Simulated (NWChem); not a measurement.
# CH5OPSi (SMILES O=C[SiH2]P) at 4 levels

Wanted: a comparison of 4 runs (HF/STO-3G, HF/3-21G, B3LYP/6-31G*) of CH5OPSi. 

The results are computed with NWChem 7.3.0.

### 1 Starting point

CH5OPSi has 9 atoms, charge 0, and is taken as a singlet. As SMILES, `O=C[SiH2]P`. The shape is that of a GFN2-xTB optimisation. This is one conformer, not always the lowest.

Bond lengths: O1–C2 1.203 Å, C2–Si3 1.923 Å, Si3–P4 2.246 Å, C2–H5 1.113 Å, Si3–H6 1.464 Å, Si3–H7 1.459 Å, P4–H8 1.387 Å, P4–H9 1.388 Å. Some angles: O1–C2–Si3 123.7°, C2–Si3–P4 107.9°, O1–C2–H5 119.2°, Si3–C2–H5 117.0°, C2–Si3–H6 107.7°, C2–Si3–H7 109.5°, P4–Si3–H6 108.8°, P4–Si3–H7 109.2°, Si3–P4–H8 95.4°, Si3–P4–H9 95.5°.

### 2 Energy and forces at HF/STO-3G (run 1)

Input file run.xyz:

```xyz
9
CH5OPSi gradient
O     -0.081190    -0.337330    -2.299170
C     -0.274240     0.403820    -1.371020
Si     0.789490     0.406260     0.230660
P     -0.233630    -0.904260     1.741420
H     -1.147730     1.093480    -1.399130
H      0.822450     1.777860     0.742450
H      2.110530    -0.139760    -0.062290
H     -0.489990    -1.943000     0.859210
H     -1.495690    -0.357060     1.557880
```

Input file run.py:

```python
from ase.io import read
from ase.calculators.nwchem import NWChem

mol = read('run.xyz')

calc = NWChem(
    label='run',
    theory='scf',
    memory='2200 mb',
    basis='STO-3G',
    basispar='spherical bse',
    scf={'nopen': '0', 'rhf': None, 'thresh': '1e-08', 'maxiter': '80'},
)
mol.calc = calc

forces = mol.get_forces()
print("Total energy (eV):", round(mol.get_potential_energy(), 6))
print("forces (eV/A):")
for s, f in zip(mol.symbols, forces):
    print(f"{s:2s} {f[0]:10.5f} {f[1]:10.5f} {f[2]:10.5f}")
print("dipole (e A):", mol.get_dipole_moment().round(4))
```

Command:

```bash
export ASE_NWCHEM_COMMAND="nwchem PREFIX.nwi > PREFIX.nwo"
python run.py
```

What it wrote:

```text
Total energy (eV): -20045.239159
forces (eV/A):
O     0.25773   -1.25665   -1.83623
C     0.09143    1.26339    2.17778
Si   -0.46717   -0.07636    0.40701
P     0.09421    0.38104   -0.69276
H     0.17792   -0.04870    0.02653
H     0.24791   -1.04459   -0.45771
H    -0.82517    0.62354    0.18733
H     0.15601    0.14403    0.13231
H     0.26714    0.01424    0.05574
dipole (e A): [-0.021   0.2074  0.2064]
```

The calculator wrote run.nwi:

```
title "run"

permanent_dir run

scratch_dir run

start run

geometry units angstrom nocenter noautosym noautoz
  O  -8.1189999999999998e-02 -3.3733000000000002e-01 -2.2991700000000002e+00
  C  -2.7423999999999998e-01 4.0382000000000001e-01 -1.3710199999999999e+00
  Si 7.8949000000000003e-01 4.0626000000000001e-01 2.3066000000000000e-01
  P  -2.3363000000000000e-01 -9.0425999999999995e-01 1.7414200000000000e+00
  H  -1.1477299999999999e+00 1.0934800000000000e+00 -1.3991300000000000e+00
  H  8.2245000000000001e-01 1.7778600000000000e+00 7.4245000000000005e-01
  H  2.1105299999999998e+00 -1.3976000000000000e-01 -6.2289999999999998e-02
  H  -4.8998999999999998e-01 -1.9430000000000001e+00 8.5921000000000003e-01
  H  -1.4956900000000000e+00 -3.5705999999999999e-01 1.5578799999999999e+00
end

memory 2200 mb

basis spherical bse noprint
   * library STO-3G
end

scf
  nopen 0
  rhf
  thresh 1e-08
  maxiter 80
end

task scf gradient
```

run.nwo:

```text
Northwest Computational Chemistry Package (NWChem) 7.3.0
             --------------------------------------------------------

           Job information
           ---------------

    nwchem branch   = 7.3.0
    use scalapack   = T
    input           = run.nwi
    prefix          = run.
    data base       = run/run.db
    status          = startup
    nproc           =        1

           Memory information
           ------------------

    heap     =     72089600 doubles =      550.0 Mbytes
    stack    =     72089597 doubles =      550.0 Mbytes
    global   =    144179200 doubles =     1100.0 Mbytes (distinct from heap & stack)
    total    =    288358397 doubles =     2200.0 Mbytes
    verify   = yes
    hardfail = no

[... 127 lines left out ...]
 Total energy =    -735.597477
[... 1 line left out ...]
 2-e energy   =     488.188953
[... 8 lines left out ...]
 Convergence threshold     :          1.000E-08
[... 13 lines left out ...]
       Final RHF  results
[... 3 lines left out ...]
      One-electron energy =  -1416.918013845043
[... 1 line left out ...]
 Nuclear repulsion energy =    197.346196064594
[... 41 lines left out ...]
                       ROHF Final Molecular Orbital Analysis
[... 206 lines left out ...]
                         RHF ENERGY GRADIENTS

    atom               coordinates                        gradient
                 x          y          z           x          y          z
   1 O      -0.153427  -0.637461  -4.344801   -0.005012   0.024438   0.035709
   2 C      -0.518238   0.763109  -2.590852   -0.001778  -0.024569  -0.042351
   3 Si      1.491920   0.767720   0.435884    0.009085   0.001485  -0.007915
[... 5 lines of this table left out ...]
   9 H      -2.826444  -0.674746   2.943966   -0.005195  -0.000277  -0.001084

                 ----------------------------------------
                 |  Time  |  1-e(secs)   |  2-e(secs)   |
                 ----------------------------------------
                 |  CPU   |       0.00   |       0.79   |
                 ----------------------------------------
                 |  WALL  |       0.00   |       0.79   |
                 ----------------------------------------

 Task  times  cpu:        3.3s     wall:        3.3s
 Total times  cpu:        3.3s     wall:        3.3s
```

Wall time 5.1 s (1 thread of Intel Xeon Platinum 8488C (Sapphire Rapids), shared host); peak memory 0.096 GiB.

### 3 Energy and forces at HF/3-21G (run 2)

Input file geom.xyz:

```xyz
9
CH5OPSi hf
O     -0.081190    -0.337330    -2.299170
C     -0.274240     0.403820    -1.371020
Si     0.789490     0.406260     0.230660
P     -0.233630    -0.904260     1.741420
H     -1.147730     1.093480    -1.399130
H      0.822450     1.777860     0.742450
H      2.110530    -0.139760    -0.062290
H     -0.489990    -1.943000     0.859210
H     -1.495690    -0.357060     1.557880
```

Input file run.py:

```python
from ase.io import read
from ase.calculators.nwchem import NWChem

molecule = read('geom.xyz')

calc = NWChem(
    label='geom',
    theory='scf',
    memory='2200 mb',
    basis='3-21G',
    basispar='spherical bse',
    scf={'nopen': '0', 'rhf': None, 'thresh': '1e-08', 'maxiter': '80'},
)
molecule.calc = calc

forces = molecule.get_forces()
e = molecule.get_potential_energy()
print(f"E = {e:.6f} eV")
print("forces (eV/A):")
for s, f in zip(molecule.symbols, forces):
    print(f"{s:2s} {f[0]:10.5f} {f[1]:10.5f} {f[2]:10.5f}")
print("dipole (e A):", molecule.get_dipole_moment().round(4))
```

Command:

```bash
export ASE_NWCHEM_COMMAND="nwchem PREFIX.nwi > PREFIX.nwo"
python run.py
```

What it wrote:

```text
E = -20172.896116 eV
forces (eV/A):
O     0.33573   -0.71199   -0.77462
C    -0.93773    1.04572    0.50280
Si    0.27614    0.39873   -0.79349
P     0.09313   -0.37718    1.06680
H     0.47056   -0.26642    0.06731
H     0.09801    0.34514    0.18378
H     0.40171   -0.06068   -0.04587
H     0.01486   -0.78095   -0.36407
H    -0.75251    0.40762    0.15735
dipole (e A): [-0.0992  0.3621  0.1704]
```

The calculator wrote geom.nwi:

```
title "geom"

permanent_dir geom

scratch_dir geom

start geom

geometry units angstrom nocenter noautosym noautoz
  O  -8.1189999999999998e-02 -3.3733000000000002e-01 -2.2991700000000002e+00
  C  -2.7423999999999998e-01 4.0382000000000001e-01 -1.3710199999999999e+00
  Si 7.8949000000000003e-01 4.0626000000000001e-01 2.3066000000000000e-01
  P  -2.3363000000000000e-01 -9.0425999999999995e-01 1.7414200000000000e+00
  H  -1.1477299999999999e+00 1.0934800000000000e+00 -1.3991300000000000e+00
  H  8.2245000000000001e-01 1.7778600000000000e+00 7.4245000000000005e-01
  H  2.1105299999999998e+00 -1.3976000000000000e-01 -6.2289999999999998e-02
  H  -4.8998999999999998e-01 -1.9430000000000001e+00 8.5921000000000003e-01
  H  -1.4956900000000000e+00 -3.5705999999999999e-01 1.5578799999999999e+00
end

memory 2200 mb

basis spherical bse noprint
   * library 3-21G
end

scf
  nopen 0
  rhf
  thresh 1e-08
  maxiter 80
end

task scf gradient
```

geom.nwo:

```text
Northwest Computational Chemistry Package (NWChem) 7.3.0
             --------------------------------------------------------

           Job information
           ---------------

    nwchem branch   = 7.3.0
    use scalapack   = T
    input           = geom.nwi
    prefix          = geom.
    data base       = geom/geom.db
    status          = startup
    nproc           =        1

           Memory information
           ------------------

    heap     =     72089600 doubles =      550.0 Mbytes
    stack    =     72089597 doubles =      550.0 Mbytes
    global   =    144179200 doubles =     1100.0 Mbytes (distinct from heap & stack)
    total    =    288358397 doubles =     2200.0 Mbytes
    verify   = yes
    hardfail = no

[... 127 lines left out ...]
 Total energy =    -742.032449
[... 1 line left out ...]
 2-e energy   =     477.496414
[... 8 lines left out ...]
 Convergence threshold     :          1.000E-08
[... 13 lines left out ...]
       Final RHF  results
[... 3 lines left out ...]
      One-electron energy =  -1417.762958220223
[... 1 line left out ...]
 Nuclear repulsion energy =    197.346196064594
[... 42 lines left out ...]
                       ROHF Final Molecular Orbital Analysis
[... 219 lines left out ...]
                         RHF ENERGY GRADIENTS

    atom               coordinates                        gradient
                 x          y          z           x          y          z
   1 O      -0.153427  -0.637461  -4.344801   -0.006529   0.013846   0.015064
   2 C      -0.518238   0.763109  -2.590852    0.018236  -0.020336  -0.009778
   3 Si      1.491920   0.767720   0.435884   -0.005370  -0.007754   0.015431
[... 5 lines of this table left out ...]
   9 H      -2.826444  -0.674746   2.943966    0.014634  -0.007927  -0.003060

                 ----------------------------------------
                 |  Time  |  1-e(secs)   |  2-e(secs)   |
                 ----------------------------------------
                 |  CPU   |       0.00   |       1.15   |
                 ----------------------------------------
                 |  WALL  |       0.00   |       1.15   |
                 ----------------------------------------

 Task  times  cpu:        4.0s     wall:        4.0s
 Total times  cpu:        4.0s     wall:        4.0s
```

Run time: 5.7 s. Hardware: 1 thread of Intel Xeon Platinum 8488C (Sapphire Rapids), shared host; peak memory 0.096 GiB.

Run 3 isn't shown in full; the table further down has it.

### 4 Energy and forces at B3LYP/6-31G(d) (Cartesian functions) (run 4)

Input file calc.nw:

```
start calc
memory stack 880 mb heap 220 mb global 1100 mb
charge 0

geometry noautosym nocenter noautoz
  O     -0.081190    -0.337330    -2.299170
  C     -0.274240     0.403820    -1.371020
  Si     0.789490     0.406260     0.230660
  P     -0.233630    -0.904260     1.741420
  H     -1.147730     1.093480    -1.399130
  H      0.822450     1.777860     0.742450
  H      2.110530    -0.139760    -0.062290
  H     -0.489990    -1.943000     0.859210
  H     -1.495690    -0.357060     1.557880
end

basis
  * library 6-31G*
end

dft
  xc b3lyp
  mult 1
  grid xfine
  convergence energy 1e-08
  iterations 100
  mulliken
end

task dft gradient
```

Command:

```bash
nwchem calc.nw > calc.out
```

What it wrote:

```text
[...]
          Wavefunction type:  closed shell.
          No. of atoms     :     9
          No. of electrons :    48
[...]
          Charge           :     0
          Spin multiplicity:     1
[...]
          AO basis - number of functions:    78
[...]
              XC Information
              --------------
                         B3LYP Method XC Potential
                     Hartree-Fock (Exact) Exchange  0.200
                        Slater Exchange Functional  0.800 local
                    Becke 1988 Exchange Functional  0.720 non-local
              Lee-Yang-Parr Correlation Functional  0.810
                  VWN I RPA Correlation Functional  0.190 local
[...]
 d= 0,ls=0.0,diis     1   -747.0389941291 -9.44D+02  2.38D-02  9.81D-01     4.5
[...]
 d= 0,ls=0.0,diis    11   -747.1515629535 -1.25D-10  2.90D-07  3.60D-10    39.3
         Total DFT energy =     -747.151562953461
      One electron energy =    -1423.530292739157
           Coulomb energy =      539.093270694307
    Exchange-Corr. energy =      -60.060736973206
 Nuclear repulsion energy =      197.346196064594
[...]
  wavefunction    = closed shell
                         DFT ENERGY GRADIENTS
    atom               coordinates                        gradient
                 x          y          z           x          y          z
   1 O      -0.153427  -0.637461  -4.344801   -0.004701   0.014279   0.017012
   2 C      -0.518238   0.763109  -2.590852    0.001924  -0.011319  -0.012517
   3 Si      1.491920   0.767720   0.435884    0.007938   0.002568   0.006656
   4 P      -0.441497  -1.708804   3.290807   -0.013174  -0.000524  -0.018824
   5 H      -2.168895   2.066378  -2.643972    0.003992  -0.003687  -0.000320
   6 H       1.554205   3.359668   1.403027   -0.002560  -0.007887  -0.004426
   7 H       3.988323  -0.264108  -0.117711   -0.009037   0.001773   0.000957
   8 H      -0.925947  -3.671738   1.623671    0.000739   0.013351   0.010579
   9 H      -2.826444  -0.674746   2.943966    0.014877  -0.008552   0.000883
[...]
```

Run time: 52 s. Hardware: 1 thread of Intel Xeon Platinum 8488C (Sapphire Rapids), shared host; peak memory 0.14 GiB.

### 5 Overview of the runs

```
run                               level  iteration cap  module  energy (Eh)  dipole moment (D)  HOMO energy (eV)  LUMO energy (eV)  wall time
  1                           HF/STO-3G             80     scf  -736.648958               1.41             -7.05              7.75      5.1 s
  2                            HF/3-21G             80     scf  -741.340265               1.98             -9.87              2.51      5.7 s
  3  B3LYP/6-31G* (spherical functions)            100     dft  -747.145163               1.68                 –                 –       51 s
  4  B3LYP/6-31G* (Cartesian functions)            100     dft  -747.151563               1.69             -6.46             -1.60       52 s
```

### 6 Results

```
                       quantity          value
            run 4: total energy  -747.15156 Eh
           run 4: dipole moment         1.69 D
             run 4: HOMO energy       -6.46 eV
             run 4: LUMO energy       -1.60 eV
           run 4: HOMO–LUMO gap        4.86 eV
run 4: largest force on an atom     1.182 eV/Å
```

The dipole moment (its size) runs from 1.41 D (HF/STO-3G) to 1.98 D (HF/3-21G). Over runs 1, 2, 4 the HOMO–LUMO gap runs from 4.86 eV (B3LYP/6-31G*) to 14.80 eV (HF/STO-3G). The two ends differ in method and basis. In run 1 the basis is minimal, so the values are rough. All runs together took 1.9 min, the longest 52 s.
